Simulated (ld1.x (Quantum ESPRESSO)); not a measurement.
# Pseudopotential generation for vanadium: TM, LDA (PW92), part 2 of 2

Aim: build the potential from the settings below, then test how well it stands in for the atom: other configurations, scattering, ghost states and the plane-wave cutoff that it needs.

ld1.x (Quantum ESPRESSO) 7.5; LDA (PW92), scalar-relativistic. The steps go on from the part before.

**3. Configuration tests**

File V.test.in:

```
 &input
   title='V', zed=23., rel=1, dft='PW', iswitch=2,
   config='[Ar] 3d3 4s2 4p0'
 /
 &test
   file_pseudo='V.UPF', nconf=10,
   configts(1)='3s2 3p6 3d3 4s2 4p0',
   configts(2)='3s2 3p6 3d3 4s1 4p0',
   configts(3)='3s2 3p6 3d3 4s0 4p0',
   configts(4)='3s2 3p6 3d2 4s0 4p0',
   configts(5)='3s2 3p6 3d3 4s0 4p2',
   configts(6)='3s2 3p6 3d2 4s2 4p0',
   configts(7)='3s2 3p6 3d3 4s1 4p1',
   configts(8)='3s2 3p6 3d4 4s0 4p0',
   configts(9)='3s2 3p6 3d3 4s2 4p0', lsdts(9)=1,
   configts(10)='3s2 3p6 3d3 4s1 4p0', lsdts(10)=1
 /
```

Launch:

```bash
$ ld1.x < V.test.in > V.test.out
```

V.test.out, the pseudopotential blocks, each with the warnings that came before it:

```text
     ---------------------- Testing the pseudopotential ----------------------

     V
     scalar relativistic calculation

     atomic number is 23.00   valence charge is 13.00
     dft =PW   lsd =0 sic =0 latt =0  beta=0.20 tr2=1.0E-14
     mesh =1181 r(mesh) = 100.93793 xmin = -7.00 dx = 0.01250

     n l     nl             e AE (Ry)        e PS (Ry)    De AE-PS (Ry)
     1 0     3S   1( 2.00)       -5.13256       -5.13268        0.00012
     2 1     3P   1( 6.00)       -3.23093       -3.23094        0.00001
     3 2     3D   1( 3.00)       -0.39554       -0.39554        0.00000
     2 0     4S   1( 2.00)       -0.35620       -0.34008       -0.01612  !
     3 1     4P   1( 0.00)       -0.11216       -0.10335       -0.00881  !

     eps = 2.6E-15  iter = 20

     Etot =   -1894.122584 Ry,    -947.061292 Ha,  -25770.850618 eV
     Etotps =  -141.272062 Ry,     -70.636031 Ha,   -1922.104323 eV

     Ekin =      60.589630 Ry,      30.294815 Ha,     824.363909 eV
     Encl =    -327.501513 Ry,    -163.750757 Ha,   -4455.885088 eV
     Ehrt =     114.796569 Ry,      57.398284 Ha,    1561.886889 eV
     Ecxc =     -16.118565 Ry,      -8.059283 Ha,    -219.304250 eV
     Epseu=      26.961818 Ry,      13.480909 Ha,     366.834217 eV

     ---------------------- End of pseudopotential test ----------------------

     ---------------------- Testing the pseudopotential ----------------------

     V
     [...]
     n l     nl             e AE (Ry)        e PS (Ry)    De AE-PS (Ry)
     1 0     3S   1( 2.00)       -5.69700       -5.68978       -0.00722  !
     2 1     3P   1( 6.00)       -3.79568       -3.78803       -0.00765  !
     3 2     3D   1( 3.00)       -0.94944       -0.94182       -0.00763  !
     2 0     4S   1( 1.00)       -0.82016       -0.79481       -0.02535  !
     3 1     4P   1( 0.00)       -0.51546       -0.49492       -0.02054  !

     eps = 4.9E-15  iter = 14

     Etot =   -1893.539440 Ry,    -946.769720 Ha,  -25762.916537 eV
     Etotps =  -140.709667 Ry,     -70.354833 Ha,   -1914.452547 eV
     dEtot_ae =       0.583144 Ry
     dEtot_ps =       0.562395 Ry,   Delta E=       0.020749 Ry

     [...]
     ---------------------- End of pseudopotential test ----------------------

     ---------------------- Testing the pseudopotential ----------------------

     V
     [...]
     n l     nl             e AE (Ry)        e PS (Ry)    De AE-PS (Ry)
     1 0     3S   1( 2.00)       -6.35423       -6.34548       -0.00875  !
     2 1     3P   1( 6.00)       -4.45221       -4.44246       -0.00975  !
     3 2     3D   1( 3.00)       -1.58660       -1.57566       -0.01094  !
     2 0     4S   1( 0.00)       -1.31446       -1.28089       -0.03357  !
     3 1     4P   1( 0.00)       -0.95064       -0.91571       -0.03493  !

     eps = 2.6E-15  iter = 17

     Etot =   -1892.470887 Ry,    -946.235444 Ha,  -25748.378139 eV
     Etotps =  -139.670547 Ry,     -69.835273 Ha,   -1900.314600 eV
     dEtot_ae =       1.651697 Ry
     dEtot_ps =       1.601515 Ry,   Delta E=       0.050182 Ry

     [...]
     ---------------------- End of pseudopotential test ----------------------

     Warning: n=1, l=0 expected 0 nodes, found 1
     ---------------------- Testing the pseudopotential ----------------------

     V
     [...]
     n l     nl             e AE (Ry)        e PS (Ry)    De AE-PS (Ry)
     1 0     3S   1( 2.00)       -7.60338       -7.59407       -0.00931  !
     2 1     3P   1( 6.00)       -5.67949       -5.67055       -0.00894  !
     3 2     3D   1( 2.00)       -2.73547       -2.71395       -0.02151  !
     2 0     4S   1( 0.00)       -2.03416       -2.00905       -0.02511  !
     3 1     4P   1( 0.00)       -1.59176       -1.53907       -0.05269  !

     eps = 5.1E-15  iter = 12

     Etot =   -1890.327493 Ry,    -945.163747 Ha,  -25719.215772 eV
     Etotps =  -137.541257 Ry,     -68.770628 Ha,   -1871.344130 eV
     dEtot_ae =       3.795091 Ry
     dEtot_ps =       3.730805 Ry,   Delta E=       0.064286 Ry

     [...]
     ---------------------- End of pseudopotential test ----------------------

     ---------------------- Testing the pseudopotential ----------------------

     V
     [...]
     n l     nl             e AE (Ry)        e PS (Ry)    De AE-PS (Ry)
     1 0     3S   1( 2.00)       -5.33062       -5.34768        0.01706  !
     2 1     3P   1( 6.00)       -3.42866       -3.44490        0.01624  !
     3 2     3D   1( 3.00)       -0.58077       -0.59385        0.01308  !
     2 0     4S   1( 0.00)       -0.47032       -0.45785       -0.01247  !
     3 1     4P   1( 2.00)       -0.20009       -0.19198       -0.00810  !

     eps = 8.6E-15  iter = 18

     Etot =   -1893.608390 Ry,    -946.804195 Ha,  -25763.854655 eV
     Etotps =  -140.769745 Ry,     -70.384872 Ha,   -1915.269946 eV
     dEtot_ae =       0.514194 Ry
     dEtot_ps =       0.502317 Ry,   Delta E=       0.011876 Ry

     [...]
     ---------------------- End of pseudopotential test ----------------------

     ---------------------- Testing the pseudopotential ----------------------

     V
     [...]
     n l     nl             e AE (Ry)        e PS (Ry)    De AE-PS (Ry)
     1 0     3S   1( 2.00)       -6.12459       -6.10479       -0.01980  !
     2 1     3P   1( 6.00)       -4.20628       -4.18812       -0.01816  !
     3 2     3D   1( 2.00)       -1.29931       -1.27676       -0.02255  !
     2 0     4S   1( 2.00)       -0.93362       -0.90923       -0.02440  !
     3 1     4P   1( 0.00)       -0.59535       -0.56878       -0.02657  !

     eps = 2.8E-15  iter = 23

     Etot =   -1893.297832 Ry,    -946.648916 Ha,  -25759.629289 eV
     Etotps =  -140.455945 Ry,     -70.227973 Ha,   -1911.000490 eV
     dEtot_ae =       0.824752 Ry
     dEtot_ps =       0.816117 Ry,   Delta E=       0.008636 Ry

     [...]
     ---------------------- End of pseudopotential test ----------------------

     ---------------------- Testing the pseudopotential ----------------------

     V
     [...]
     n l     nl             e AE (Ry)        e PS (Ry)    De AE-PS (Ry)
     1 0     3S   1( 2.00)       -5.23701       -5.24454        0.00753  !
     2 1     3P   1( 6.00)       -3.33531       -3.34242        0.00711  !
     3 2     3D   1( 3.00)       -0.49376       -0.49957        0.00581  !
     2 0     4S   1( 1.00)       -0.41863       -0.40424       -0.01439  !
     3 1     4P   1( 1.00)       -0.16141       -0.15302       -0.00839  !

     eps = 5.0E-15  iter = 20

     Etot =   -1893.872225 Ry,    -946.936113 Ha,  -25767.444308 eV
     Etotps =  -141.028397 Ry,     -70.514198 Ha,   -1918.789090 eV
     dEtot_ae =       0.250359 Ry
     dEtot_ps =       0.243665 Ry,   Delta E=       0.006694 Ry

     [...]
     ---------------------- End of pseudopotential test ----------------------

     ---------------------- Testing the pseudopotential ----------------------

     V
     [...]
     n l     nl             e AE (Ry)        e PS (Ry)    De AE-PS (Ry)
     1 0     3S   1( 2.00)       -5.35575       -5.34007       -0.01568  !
     2 1     3P   1( 6.00)       -3.46724       -3.45032       -0.01692  !
     3 2     3D   1( 4.00)       -0.68050       -0.66708       -0.01342  !
     2 0     4S   1( 0.00)       -0.71400       -0.68480       -0.02920  !
     3 1     4P   1( 0.00)       -0.43557       -0.41534       -0.02023  !

     eps = 4.0E-15  iter = 13

     Etot =   -1893.581288 Ry,    -946.790644 Ha,  -25763.485913 eV
     Etotps =  -140.768744 Ry,     -70.384372 Ha,   -1915.256338 eV
     dEtot_ae =       0.541296 Ry
     dEtot_ps =       0.503318 Ry,   Delta E=       0.037978 Ry

     [...]
     ---------------------- End of pseudopotential test ----------------------

     ---------------------- Testing the pseudopotential ----------------------

     V
     [...]
     n l     nl             e AE (Ry)        e PS (Ry)    De AE-PS (Ry)
     1 0     3S   1( 1.00)       -5.19787       -5.20501        0.00714  !
     2 1     3P   1( 3.00)       -3.29553       -3.30151        0.00597  !
     3 2     3D   1( 3.00)       -0.45396       -0.45949        0.00552  !
     2 0     4S   1( 1.00)       -0.37691       -0.35933       -0.01758  !
     3 1     4P   1( 0.00)       -0.12192       -0.11204       -0.00988  !
     1 0     3S   2( 1.00)       -5.00097       -4.98669       -0.01428  !
     2 1     3P   2( 3.00)       -3.10270       -3.08956       -0.01314  !
     3 2     3D   2( 0.00)       -0.28793       -0.27814       -0.00979  !
     2 0     4S   2( 1.00)       -0.32584       -0.31081       -0.01503  !
     3 1     4P   2( 0.00)       -0.10009       -0.09285       -0.00724  !

     eps = 2.4E-15  iter = 19

     Etot =   -1894.247629 Ry,    -947.123815 Ha,  -25772.551940 eV
     Etotps =  -141.408718 Ry,     -70.704359 Ha,   -1923.963626 eV
     dEtot_ae =      -0.125045 Ry
     dEtot_ps =      -0.136656 Ry,   Delta E=       0.011611 Ry

     [...]
     ---------------------- End of pseudopotential test ----------------------

     ---------------------- Testing the pseudopotential ----------------------

     V
     [...]
     n l     nl             e AE (Ry)        e PS (Ry)    De AE-PS (Ry)
     1 0     3S   1( 1.00)       -5.76550       -5.76480       -0.00070
     2 1     3P   1( 3.00)       -3.86358       -3.86145       -0.00213
     3 2     3D   1( 3.00)       -1.01562       -1.01222       -0.00341
     2 0     4S   1( 1.00)       -0.86384       -0.83626       -0.02758  !
     3 1     4P   1( 0.00)       -0.54714       -0.52441       -0.02273  !
     1 0     3S   2( 1.00)       -5.55758       -5.53386       -0.02372  !
     2 1     3P   2( 3.00)       -3.65777       -3.63509       -0.02268  !
     3 2     3D   2( 0.00)       -0.81579       -0.79737       -0.01843  !
     2 0     4S   2( 0.00)       -0.72055       -0.69653       -0.02402  !
     3 1     4P   2( 0.00)       -0.43833       -0.42038       -0.01794  !

     eps = 1.1E-15  iter = 19

     Etot =   -1893.720459 Ry,    -946.860230 Ha,  -25765.379429 eV
     Etotps =  -140.901004 Ry,     -70.450502 Ha,   -1917.055816 eV
     dEtot_ae =       0.402125 Ry
     dEtot_ps =       0.371058 Ry,   Delta E=       0.031067 Ry

     [...]
     ---------------------- End of pseudopotential test ----------------------
```

Excitation and ionisation energies from 3s2 3p6 3d3 4s2 4p0, with the error of the potential. Spin-polarised rows fill open shells by Hund's rule and count from the unpolarised reference. A star marks tests that logged a warning.

| valence configuration | charge | ΔE all-electron (eV) | error AE − PS (meV) |
| --- | --- | --- | --- |
| 3s2 3p6 3d3 4s1 4p0 | +1 | 7.934 | +282 |
| 3s2 3p6 3d3 4s0 4p0 | +2 | 22.472 | +683 |
| 3s2 3p6 3d2 4s0 4p0 * | +3 | 51.635 | +875 |
| 3s2 3p6 3d3 4s0 4p2 | 0 | 6.996 | +162 |
| 3s2 3p6 3d2 4s2 4p0 | +1 | 11.221 | +117 |
| 3s2 3p6 3d3 4s1 4p1 | 0 | 3.406 | +91 |
| 3s2 3p6 3d4 4s0 4p0 | +1 | 7.365 | +517 |
| 3s2 3p6 3d3 4s2 4p0 (spin-polarised) | 0 | -1.701 | +158 |
| 3s2 3p6 3d3 4s1 4p0 (spin-polarised) | +1 | 5.471 | +423 |

**4. Logarithmic derivatives**

Taken from the files of the generation run. The phase is arctan(r·u′/u) with u = r·R, unwrapped, with energies in Ry. A pole is an energy at which the radial function vanishes at the test radius. The pseudo phase is shifted by a multiple of π to meet the all-electron one at the reference energy. Levels narrower than the energy grid can be missing from the poles. The last column is the largest difference on the grid between −1 and +1 Ry.

| channel | radius (bohr) | reference (Ry) | poles AE | poles PS | window around the reference with phases within 0.05 rad (Ry) | largest difference near zero (rad) |
| --- | --- | --- | --- | --- | --- | --- |
| s | 2.06 | -5.13 | -4.98 | -4.98, 3.58 | below -0.4 | 0.076 |
| p | 2.06 | -3.23 | -2.98 | -2.97 | below 0.1 | 0.108 |
| d | 2.06 | -0.40 | 0.21 | 0.25 | below 1.4 | 0.028 |

Phases (rad) along the scan:

```csv
E (Ry),p AE,p PS,s AE,s PS
-7.00,1.365,1.367,1.343,1.345
-6.48,1.353,1.355,1.319,1.321
-5.96,1.338,1.341,1.270,1.274
-5.44,1.319,1.322,1.000,1.009
-4.92,1.290,1.294,-1.613,-1.612
-4.40,1.239,1.245,-1.741,-1.737
-3.88,1.100,1.109,-1.787,-1.782
-3.36,-0.714,-0.708,-1.821,-1.815
-2.84,-1.634,-1.631,-1.856,-1.847
-2.32,-1.747,-1.741,-1.896,-1.884
-1.80,-1.808,-1.797,-1.948,-1.930
-1.28,-1.860,-1.845,-2.020,-1.995
-0.76,-1.918,-1.895,-2.129,-2.092
-0.24,-1.993,-1.958,-2.315,-2.260
0.28,-2.105,-2.047,-2.667,-2.592
0.80,-2.294,-2.186,-3.278,-3.249
1.32,-2.652,-2.435,-3.872,-3.939
1.84,-3.278,-2.913,-4.207,-4.303
2.36,-3.878,-3.586,-4.385,-4.488
2.88,-4.210,-4.062,-4.491,-4.602
3.40,-4.386,-4.311,-4.561,-4.686
3.92,-4.490,-4.449,-4.611,-4.763
4.44,-4.559,-4.536,-4.649,-4.848
4.96,-4.608,-4.598,-4.681,-4.974
```

**5. Plane-wave convergence, by spherical Bessel functions**

This step uses the generator's waves and projectors in a separate script. Basis: spherical Bessel functions vanishing at 20 bohr, q² up to the cutoff; potential fixed at the reference.

All-electron valence levels (Ry): 3s -5.1326, 4s -0.3562, 3p -3.2309, 4p -0.1122, 3d -0.3955. The lowest levels of each channel (Ry) by cutoff; the last column sums, over occupied levels, occupation times the distance from the level at 400 Ry. A positive value at high cutoff is not a bound level.

```csv
cutoff (Ry),s #1,s #2,p #1,p #2,d #1,f #1,Σ f·Δε (mRy)
8,-4.6388,-0.3062,-1.6184,-0.0436,0.0448,0.1083,12051.3
15,-4.7460,-0.3294,-2.6875,-0.0818,0.0405,0.1083,5363.3
25,-4.8011,-0.3322,-3.1286,-0.0965,-0.0172,0.1083,2427.3
40,-5.0090,-0.3334,-3.2247,-0.1022,-0.3176,0.1083,531.8
55,-5.0978,-0.3368,-3.2306,-0.1033,-0.3891,0.1083,97.6
80,-5.1131,-0.3383,-3.2308,-0.1033,-0.3954,0.1083,44.0
110,-5.1194,-0.3388,-3.2309,-0.1033,-0.3954,0.1083,29.2
140,-5.1290,-0.3397,-3.2309,-0.1033,-0.3955,0.1083,8.0
160,-5.1313,-0.3399,-3.2309,-0.1033,-0.3955,0.1083,2.9
230,-5.1321,-0.3400,-3.2309,-0.1033,-0.3955,0.1083,1.2
260,-5.1323,-0.3401,-3.2309,-0.1033,-0.3955,0.1083,0.6
350,-5.1326,-0.3401,-3.2309,-0.1033,-0.3955,0.1083,0.0
400,-5.1326,-0.3401,-3.2309,-0.1033,-0.3955,0.1083,0.0
```

The sum stays within 10 mRy from 140 Ry and within 1 mRy from 260 Ry. The sum leaves out empty levels, which can need more. Ghost test: no level below the all-electron spectrum of its channel (s, p, d, f tested).

**6. What came out**

The summary covers parts 1 to 2.

| quantity | value |
| --- | --- |
| cutoffs for 10 and 1 mRy, occupied levels | 140 Ry and 260 Ry |
| bound ghosts | none found |
| largest miss of a reference level | 219 meV (4s) |
| largest test error (AE − PS), unpolarised tests | +875 meV, for 3s2 3p6 3d2 4s0 4p0 (this test logged a warning) |
| largest phase difference near zero energy, channels read | 0.108 rad |

What this shows: Already in the reference configuration the 4s level is off by 219 meV; it has no partial wave or projector of its own. By total energies transferability is poor: the largest error is 875 meV on 51.6 eV, for 3s2 3p6 3d2 4s0 4p0. That test lies far up in energy; among those under 40 eV, nearer to bonding, the largest error is 683 meV. The potential is very hard: the looser tolerance needs 140 Ry. The slowest occupied level is 3s: taken alone it needs 180 Ry to come within 1 mRy, against 120 Ry for 4s. It is free of bound ghosts as far as tested. Near zero energy the largest phase difference among the channels read is 0.11 rad, in the p channel. These are tests on the free atom; a crystal test is still owed.

Cost: the calculation behind this took 3 s on one thread (processor not recorded).
